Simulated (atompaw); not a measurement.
# Pseudopotential generation for Si: PAW (atompaw), PBE

Task: generate the file, and judge it by its logarithmic derivatives, its ghosts and its cutoff.

The numbers are computed with atompaw 4.2.0.5 (PBE, scalar-relativistic, spin-unpolarised reference atom).

### 1 The atom and the settings

Typed settings, in words:

| Property | Result |
| --- | --- |
| element | silicon (Si, Z = 14) |
| type | PAW |
| frozen core | [Ne] |
| valence charge | 4 |
| reference configuration | 3s2 3p2 |
| partial waves | 3s (bound): rc 1.80 bohr; 3s channel at 1.5 Ry: rc 1.55 bohr; 3p (bound): rc 1.80 bohr; 3p channel at 0.2 Ry: rc 1.80 bohr |
| local potential | troulliermartins scheme with l = 2 at 0 Ry, radius 1.60 bohr |
| core correction | smooth core density matched at 1.60 bohr |
| augmentation charge | sinc compensation charge, radius 1.55 bohr; PAW radius 1.80 bohr; waves and projectors: custom polynom2 7 10 vanderbiltortho |

The outer shells as boxes (Hund's rule for the drawing; the calculation is spin-unpolarised):

```
[Ne] core
3s [↑↓]
3p [↑ ][↑ ][  ]
```

An earlier all-electron run gives the scale for the radii.

All-electron outer shells of the reference configuration (PBE, scalar-relativistic, ld1.x):

```csv
shell,level (eV),outermost node (bohr),outermost maximum (bohr)
2s,-139.50,0.15,0.45
2p,-95.56,–,0.39
3s,-10.81,0.72,1.80
3p,-4.08,0.72,2.17
```

### 2 Generating the potential

Input file Si.input:

```
Si 14
GGA-PBE scalarrelativistic loggrid 1500 logderivrange -3 5 201
3 3 0 0 0 0
3 1 2
0 0 0
c
c
v
c
v
1
1.80 1.55 1.60 1.60
y
1.5
n
y
0.2
n
custom polynom2 7 10 vanderbiltortho sinc
2 0 troulliermartins
1.80
1.55
1.80
1.80
PWSCFOUT
UPFDX 0.0125d0 UPFXMIN -7.d0 UPFZMESH 14.d0
END
```

The run is started by

```sh
$ atompaw < Si.input > Si.log
```

What the program wrote to the file Si (summary file):

```text
 Completed calculations for Si (AE)

 Exchange-correlation type: GGA, Perdew-Burke-Ernzerhof

 Radial integration grid is logarithmic 
 r0 =   5.6515946E-04 h =   7.9122324E-03   n =      1500 rmax =   8.0000000E+01

 Scalar relativistic calculation

 AEatom converged in  30 iterations
   nz     =  14.00
   delta  =       2.219829244324E-17

 All Electron Orbital energies:         
  n  l      occupancy      energy
  1  0      2.0000000E+00 -1.3126400E+02
  2  0      2.0000000E+00 -1.0253096E+01
  3  0      2.0000000E+00 -7.9472925E-01
  2  1      6.0000000E+00 -7.0234712E+00
  3  1      2.0000000E+00 -2.9996295E-01

 Total energy
   Total                    :     -579.67368138932579

 ---
 Completed calculations for Si (SC)

 Exchange-correlation type: GGA, Perdew-Burke-Ernzerhof

 Radial integration grid is logarithmic 
 r0 =   5.6515946E-04 h =   7.9122324E-03   n =      1500 rmax =   8.0000000E+01

 Scalar relativistic calculation

 SCatom converged in   1 iterations
   nz     =  14.00
   delta  =       1.698419930797E-18

 Valence Electron Orbital energies:         
  n  l      occupancy      energy
   3  0      2.0000000E+00 -7.9472925E-01
   3  1      2.0000000E+00 -2.9996295E-01

 Total energy
   Total                    :     -579.67368138938764
   Valence                  :      -46.32758577969085

 PAW parameters: 
       lmax =            1
         rc =    1.8071693109227713     
        irc =         1021
   rc_shape =    1.5548491890057996     
    rc_vloc =    1.6048636657411239     
    rc_core =    1.6048636657411239     
   Vloc: Norm-conserving Troullier-Martins with l= 2;e=   0.0000E+00
   Projector type: improved polynomial pseudization + Vanderbilt ortho.
   Sinc^2 compensation charge shape zeroed at   1.5548E+00

 Number of basis functions     4
 No.   n  nodes  l      Energy         Cp coeff         Occ
  1    3    2    0   -0.7947292E+00  0.5645157E+02  0.2000000E+01
  2  999    3    0    0.1500000E+01  0.4246402E+01  0.0000000E+00
  3    3    1    1   -0.2999630E+00  0.6079803E+04  0.2000000E+01
  4  999    2    1    0.2000000E+00  0.1569634E+04  0.0000000E+00

 Eigenvalues of overlap operator (in the basis of projectors):
    1        2.91665481E-01
    2        1.61124515E+00
    3        1.89415453E+02
    4        4.71472700E+04

 Orbital leakage outside PAW augmentation regions
   orb  is_core?  %out_of_sphere
   1 0    T           0.00
   2 0    T           0.06
   3 0    F          62.65
   2 1    T           0.14
   3 1    F          79.22

 Summary of PAW energies
   Total valence energy     :    -46.32758494573798
   Smooth energy            :      9.20535024014444
   One center               :    -55.53293518588242
   Smooth kinetic           :      2.54842382013948
   Vloc energy              :     -0.49113458300468
   Smooth exch-corr         :     -2.44511826262215
   One-center xc            :    -38.85222660468185
```

Wall time 1.7 s (1 thread of Intel Xeon Platinum 8488C, shared host).

Partial waves on a coarse radial grid (AE all-electron, PS pseudo):

```tsv
r (bohr)	3p AE	3p PS
0.069	-0.0592	0.0018
0.138	-0.1508	0.0072
0.208	-0.2202	0.0163
0.277	-0.2541	0.0287
0.346	-0.2565	0.0444
0.415	-0.2342	0.0633
0.485	-0.1938	0.0854
0.554	-0.1424	0.1100
0.623	-0.0842	0.1369
0.692	-0.0228	0.1658
0.762	0.0404	0.1969
0.831	0.1016	0.2288
0.900	0.1605	0.2617
0.969	0.2164	0.2949
1.038	0.2687	0.3282
1.108	0.3177	0.3616
1.177	0.3620	0.3937
1.246	0.4024	0.4246
1.315	0.4391	0.4540
1.385	0.4724	0.4818
1.454	0.5017	0.5071
1.523	0.5272	0.5300
1.592	0.5494	0.5506
1.662	0.5685	0.5688
1.731	0.5842	0.5842
1.800	0.5970	0.5970
```

### 3 Logarithmic derivatives

Taken from the files of the generation run. The phase is arctan(r·u′/u) with u = r·R, unwrapped, with energies in Ry. A pole is an energy at which the radial function vanishes at the test radius. The pseudo phase is shifted by a multiple of π to meet the all-electron one at the reference energy. Levels narrower than the energy grid can be missing from the poles. Where the grid stepped over a known ghost or core level, its pole and its step of π were put in at the level's energy. The last column is the largest difference on the grid between −1 and +1 Ry.

| channel | radius (bohr) | reference (Ry) | poles AE | poles PS | window around the reference with phases within 0.05 rad (Ry) | largest difference near zero (rad) |
| --- | --- | --- | --- | --- | --- | --- |
| s | 1.81 | -0.79 | 3.37 | 3.35 | the whole range | 0.000 |
| p | 1.81 | -0.30 | 4.30 | -0.37, 4.47 | above -0.4 | 3.141 |

Phases (rad) along the scan:

```tsv
E (Ry)	p AE	p PS	s AE	s PS
-3.00	1.200	4.338	1.101	1.101
-2.52	1.157	4.296	1.018	1.018
-2.04	1.098	4.238	0.891	0.890
-1.56	1.014	4.154	0.675	0.675
-1.08	0.884	4.025	0.292	0.292
-0.60	0.667	3.808	-0.279	-0.279
-0.12	0.283	0.283	-0.782	-0.782
0.36	-0.281	-0.281	-1.082	-1.082
0.84	-0.779	-0.778	-1.253	-1.253
1.32	-1.077	-1.076	-1.360	-1.360
1.80	-1.250	-1.247	-1.433	-1.433
2.28	-1.357	-1.354	-1.486	-1.486
2.76	-1.431	-1.426	-1.528	-1.528
3.24	-1.486	-1.479	-1.562	-1.563
3.72	-1.529	-1.520	-1.592	-1.594
4.20	-1.564	-1.554	-1.619	-1.622
4.68	-1.595	-1.583	-1.645	-1.650
```

### 4 Cutoff and ghost test in a Bessel basis

This step uses the generator's waves and projectors in a separate script. Basis: spherical Bessel functions vanishing at 20 bohr, q² up to the cutoff; potential fixed at the reference.

All-electron valence levels (Ry): 3s -0.7947, 3p -0.3000. The lowest levels of each channel (Ry) by cutoff; the last column sums, over occupied levels, occupation times the distance from the level at 400 Ry. A positive value at high cutoff is not a bound level.

```tsv
cutoff (Ry)	s #1	p #1	p #2	d #1	f #1	Σ f·Δε (mRy)
8	-0.7778	-0.2997	0.0244	0.0550	0.1092	34.5
10	-0.7870	-0.2999	0.0244	0.0549	0.1092	15.7
12	-0.7918	-0.2999	0.0244	0.0549	0.1092	6.1
15	-0.7938	-0.2999	0.0244	0.0548	0.1092	1.9
18	-0.7946	-0.2999	0.0244	0.0547	0.1092	0.2
21	-0.7947	-0.3000	0.0244	0.0547	0.1092	0.0
25	-0.7947	-0.3000	0.0244	0.0547	0.1092	0.0
400	-0.7947	-0.3657	-0.2999	0.0546	0.1092	0.0
```

The sum stays within 10 mRy from 12 Ry and within 1 mRy from 18 Ry. The sum leaves out empty levels, which can need more. Ghost test: ghost state, bound below the all-electron valence or empty levels of the same l: p at -5.0 eV.

### 5 Outcome

| quantity | value |
| --- | --- |
| cutoffs for 10 and 1 mRy, occupied levels | 12 Ry and 18 Ry |
| bound ghosts | p at -4.98 eV |
| largest phase difference near zero energy, channels read | 3.141 rad |
| lowest eigenvalue of the overlap (Bessel basis) | 0.581 (p) |
| share of valence orbitals outside the PAW sphere | 3s 63 %, 3p 79 % |
| UPF file | written |

A bound ghost (p) makes it unfit for use: electrons can fall into a state that the atom doesn't have. By its cutoff, 12 Ry for the looser tolerance, it is soft on the atom at that tolerance. The slowest occupied level is 3s: taken alone it needs 15 Ry to come within 1 mRy, against 8 Ry for 3p. Near zero energy the largest phase difference among the channels read is 3.14 rad, in the p channel. A step near π is an extra or missing state, not a misfit of shape. The pseudo curves have a pole with no partner nearby in the atom's: p at -0.37 Ry.
